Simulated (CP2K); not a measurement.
**C2H5Cl2In (SMILES C[CH2][In]([Cl])[Cl]) at GFN1-xTB**

Aim: the vertical ionisation energy of C2H5Cl2In at GFN1-xTB, from 2 runs. 

The calculation is run with CP2K 2026.2.

3 further runs of the same task are left out: 1 that didn't finish, 2 set aside as unsound or not needed.

### 1 The structure to begin with

C2H5Cl2In has 10 atoms, charge 0, and is taken as a singlet. SMILES: `C[CH2][In]([Cl])[Cl]`. Geometry: a GFN2-xTB relaxation, a rough one for these elements and not checked as a minimum.

Bond lengths: C1–C2 1.511 Å, C2–In3 2.274 Å, In3–Cl4 2.319 Å, In3–Cl5 2.324 Å, C1–H6 1.091 Å, C1–H7 1.091 Å, C1–H8 1.090 Å, C2–H9 1.090 Å, C2–H10 1.089 Å. Some angles: C1–C2–In3 110.7°, C2–In3–Cl4 121.6°, C2–In3–Cl5 126.2°, Cl4–In3–Cl5 112.2°, C1–C2–H9 112.6°, C1–C2–H10 112.7°, In3–C2–H9 105.5°, In3–C2–H10 105.6°, C2–C1–H6 111.1°, C2–C1–H7 109.8°.

### 2 Energy and forces at GFN1-xTB

File gas.inp:

```
&GLOBAL
  PROJECT_NAME gas
  RUN_TYPE ENERGY_FORCE
  PRINT_LEVEL MEDIUM
&END GLOBAL
&FORCE_EVAL
  METHOD Quickstep
  &DFT
    CHARGE 0
    MULTIPLICITY 1
    &QS
      METHOD XTB
      EPS_DEFAULT 1.0E-10
      &XTB
        GFN_TYPE TBLITE
        &TBLITE
          METHOD GFN1
        &END TBLITE
        CHECK_ATOMIC_CHARGES F
      &END XTB
    &END QS
    &POISSON
      PERIODIC NONE
      POISSON_SOLVER ANALYTIC
    &END POISSON
    &SCF
      SCF_GUESS ATOMIC
      EPS_SCF 1.0E-07
      MAX_SCF 150
      ADDED_MOS 8
      &DIAGONALIZATION
        ALGORITHM STANDARD
      &END DIAGONALIZATION
      &MIXING
        METHOD DIRECT_P_MIXING
        ALPHA 0.4
      &END MIXING
    &END SCF
    &PRINT
      &MOMENTS
        PERIODIC F
        REFERENCE COM
        MAX_MOMENT 1
      &END MOMENTS
      &MO ON
        ENERGIES T
        OCCUPATION_NUMBERS T
        NDIGITS 6
        &EACH
          QS_SCF 0
        &END EACH
        ADD_LAST NUMERIC
      &END MO
      &HIRSHFELD OFF
      &END HIRSHFELD
    &END PRINT
  &END DFT
  &SUBSYS
    &CELL
      ABC [angstrom] 19.8 21.2 20
      PERIODIC NONE
    &END CELL
    &COORD
      C      0.141130    -1.196770     0.777290
      C      0.625270     0.213280     0.531380
      In    -0.536330     1.176920    -1.169980
      Cl    -2.100570    -0.014140    -2.399240
      Cl    -0.343780     3.377580    -1.891130
      H     -0.908370    -1.206050     1.073530
      H      0.726520    -1.655020     1.576230
      H      0.247400    -1.809260    -0.117800
      H      1.671160     0.249150     0.227520
      H      0.477580     0.864300     1.392200
    &END COORD
    &TOPOLOGY
      &CENTER_COORDINATES
      &END CENTER_COORDINATES
    &END TOPOLOGY
  &END SUBSYS
  &PRINT
    &FORCES ON
    &END FORCES
  &END PRINT
&END FORCE_EVAL
```

The run is started by

```
$ OMP_NUM_THREADS=1 cp2k.psmp -i gas.inp -o gas.out
```

What it wrote:

```text
CP2K| version string:                                       CP2K version 2026.2
[...]
 GLOBAL| Method name                                                        CP2K
[...]
 GLOBAL| Run type                                                   ENERGY_FORCE
[...]
                             - Atoms:                                         10
[...]
                             - Spherical basis functions:                     45
[...]
 Number of electrons:                                                         30
[...]
  *** SCF run converged in    11 steps ***
[...]
  Fermi energy:                                                -0.30755922336417
[...]
 TB_DIPOLE| Moment [Debye]          1.83849373      -1.47275730       2.67571972
 TB_DIPOLE| Derivative [a.u.]       0.00000000       0.00000000       0.00000000
[...]
 ENERGY| Total FORCE_EVAL ( QS ) energy [hartree]            -17.026665243906912
 FORCES| Atomic forces [hartree/bohr]
 FORCES|   Atom     x               y               z               |f|
 FORCES|      1 -7.92854644E-04 -3.84940764E-03  1.58887787E-03   4.23923230E-03
 FORCES|      2 -9.17744289E-03  1.21565856E-02 -1.58630278E-02   2.19919004E-02
 FORCES|      3  1.50187800E-02 -8.89555000E-03  2.02963230E-02   2.67700446E-02
 FORCES|      4 -9.33311693E-03 -6.29251488E-03 -7.67397423E-03   1.36232410E-02
 FORCES|      5  4.85704298E-04  1.17615533E-02 -4.45379857E-03   1.25859591E-02
 FORCES|      6  4.92198059E-04 -4.48482841E-04  3.64317674E-04   7.59027770E-04
 FORCES|      7  7.08396027E-04 -5.25376524E-04  1.14464544E-03   1.44501163E-03
 FORCES|      8  2.69577355E-04 -7.52461107E-04  4.57259017E-04   9.20844980E-04
 FORCES|      9  1.30292761E-03 -1.62454635E-03  1.74723497E-03   2.71838210E-03
 FORCES|     10  1.02583111E-03 -1.52979963E-03  2.39214264E-03   3.01909966E-03
 FORCES| Sum    -6.93889390E-17  1.30321101E-16 -1.73472348E-17
 FORCES| Total atomic force                                       1.48658470E-16
[...]
```

Run time: 0.28 s. Hardware: 1 thread of Arm Neoverse V1, shared host.

### 3 The doublet cation, same level

File gas.inp:

```
&FORCE_EVAL
   METHOD QS
   &DFT
      CHARGE 1
      MULTIPLICITY 2
      SPIN_POLARIZED T
      &QS
         METHOD XTB
         EPS_DEFAULT 1.0E-10
         &XTB
            GFN_TYPE TBLITE
            &TBLITE
               METHOD GFN1
            &END TBLITE
            CHECK_ATOMIC_CHARGES F
         &END XTB
      &END QS
      &POISSON
         PERIODIC NONE
         POISSON_SOLVER ANALYTIC
      &END POISSON
      &SCF
         SCF_GUESS ATOMIC
         EPS_SCF 1.0E-07
         MAX_SCF 150
         ADDED_MOS 2
         &DIAGONALIZATION
            ALGORITHM STANDARD
         &END DIAGONALIZATION
         &MIXING
            METHOD DIRECT_P_MIXING
            ALPHA 0.4
         &END MIXING
         &SMEAR ON
            METHOD FERMI_DIRAC
            ELECTRONIC_TEMPERATURE [K] 300
         &END SMEAR
      &END SCF
      # extra output
      &PRINT
         &MOMENTS
            PERIODIC F
            REFERENCE COM
            MAX_MOMENT 1
         &END MOMENTS
         &MO ON
            ENERGIES T
            OCCUPATION_NUMBERS T
            NDIGITS 6
            &EACH
               QS_SCF 0
            &END EACH
            ADD_LAST NUMERIC
         &END MO
         &HIRSHFELD OFF
         &END HIRSHFELD
      &END PRINT
   &END DFT
   &SUBSYS
      # box in angstrom
      &CELL
         ABC 19.8 21.2 20
         PERIODIC NONE
      &END CELL
      &COORD
         C      0.141130    -1.196770     0.777290
         C      0.625270     0.213280     0.531380
         In    -0.536330     1.176920    -1.169980
         Cl    -2.100570    -0.014140    -2.399240
         Cl    -0.343780     3.377580    -1.891130
         H     -0.908370    -1.206050     1.073530
         H      0.726520    -1.655020     1.576230
         H      0.247400    -1.809260    -0.117800
         H      1.671160     0.249150     0.227520
         H      0.477580     0.864300     1.392200
      &END COORD
      &TOPOLOGY
         &CENTER_COORDINATES
         &END CENTER_COORDINATES
      &END TOPOLOGY
   &END SUBSYS
   # extra output
   &PRINT
      &FORCES ON
      &END FORCES
   &END PRINT
&END FORCE_EVAL

&GLOBAL
   PROJECT_NAME gas
   RUN_TYPE ENERGY_FORCE
   PRINT_LEVEL MEDIUM
&END GLOBAL
```

The run is started by

```
$ OMP_NUM_THREADS=1 cp2k.psmp gas.inp > gas.out
```

What it wrote:

```text
CP2K| version string:                                       CP2K version 2026.2
[...]
 GLOBAL| Method name                                                        CP2K
[...]
 GLOBAL| Run type                                                   ENERGY_FORCE
[...]
                             - Atoms:                                         10
[...]
                             - Spherical basis functions:                     45
[...]
 Number of electrons:                                                         15
[...]
  *** SCF run converged in    17 steps ***
[...]
  Fermi energy:                                                -0.59793159209118
[...]
 TB_DIPOLE| Moment [Debye]          2.40607925      -2.35016918       3.72929084
 TB_DIPOLE| Derivative [a.u.]       0.00000000       0.00000000       0.00000000
[...]
 ENERGY| Total FORCE_EVAL ( QS ) energy [hartree]            -16.517659802104973
 FORCES| Atomic forces [hartree/bohr]
 FORCES|   Atom     x               y               z               |f|
 FORCES|      1 -5.74982388E-03  1.04981986E-02 -1.01946780E-02   1.57227259E-02
 FORCES|      2  6.82308430E-03 -1.70167450E-02  1.56786076E-02   2.41234912E-02
 FORCES|      3 -3.36437935E-03  5.26248825E-03 -6.16714560E-03   8.77761448E-03
 FORCES|      4  1.06239427E-03 -1.45187563E-03  1.79151722E-03   2.53892860E-03
 FORCES|      5  1.72320745E-03 -1.33260078E-03  2.48319893E-03   3.30326288E-03
 FORCES|      6  1.05469185E-03 -7.25627266E-04  2.43632239E-03   2.75219487E-03
 FORCES|      7  2.12663667E-03  1.96355920E-03  1.04437657E-03   3.07715302E-03
 FORCES|      8  2.21235037E-03 -1.76078454E-03  1.26805484E-03   3.09884163E-03
 FORCES|      9 -1.46546399E-03  1.54459668E-03 -5.79241878E-03   6.17134336E-03
 FORCES|     10 -4.42269770E-03  3.01879044E-03 -2.54783515E-03   5.92999280E-03
 FORCES| Sum    -3.38271078E-17 -1.04083409E-17  7.19910243E-17
 FORCES| Total atomic force                                       8.02204111E-17
[...]
```

Wall time 0.32 s (1 thread of Arm Neoverse V1, shared host).

### 4 Results

At GFN1-xTB:

```
                                                    quantity         value
                             singlet C2H5Cl2In: total energy  -17.02667 Eh
singlet C2H5Cl2In: dipole moment (from atomic charges alone)        3.56 D
                              singlet C2H5Cl2In: HOMO energy     -11.64 eV
                              singlet C2H5Cl2In: LUMO energy      -7.47 eV
                            singlet C2H5Cl2In: HOMO–LUMO gap       4.16 eV
                 singlet C2H5Cl2In: largest force on an atom    1.377 eV/Å
                                doublet cation: total energy  -16.51766 Eh
          doublet cation: HOMO energy (highest over α and β)     -16.44 eV
           doublet cation: LUMO energy (lowest over α and β)     -16.11 eV
                    doublet cation: largest force on an atom    1.240 eV/Å
          vertical ionisation energy (to the doublet cation)     13.851 eV
```

In words: Removing an electron at fixed nuclei costs 13.85 eV (319 kcal/mol). The largest force (singlet C2H5Cl2In) is 1.38 eV/Å: the shape isn't a stationary point for this species at this level. No empirical shift is applied, and without it xTB methods put this difference several eV too high. The dipole (singlet C2H5Cl2In) comes from point charges on the atoms alone, without atomic dipoles, so it is partial.
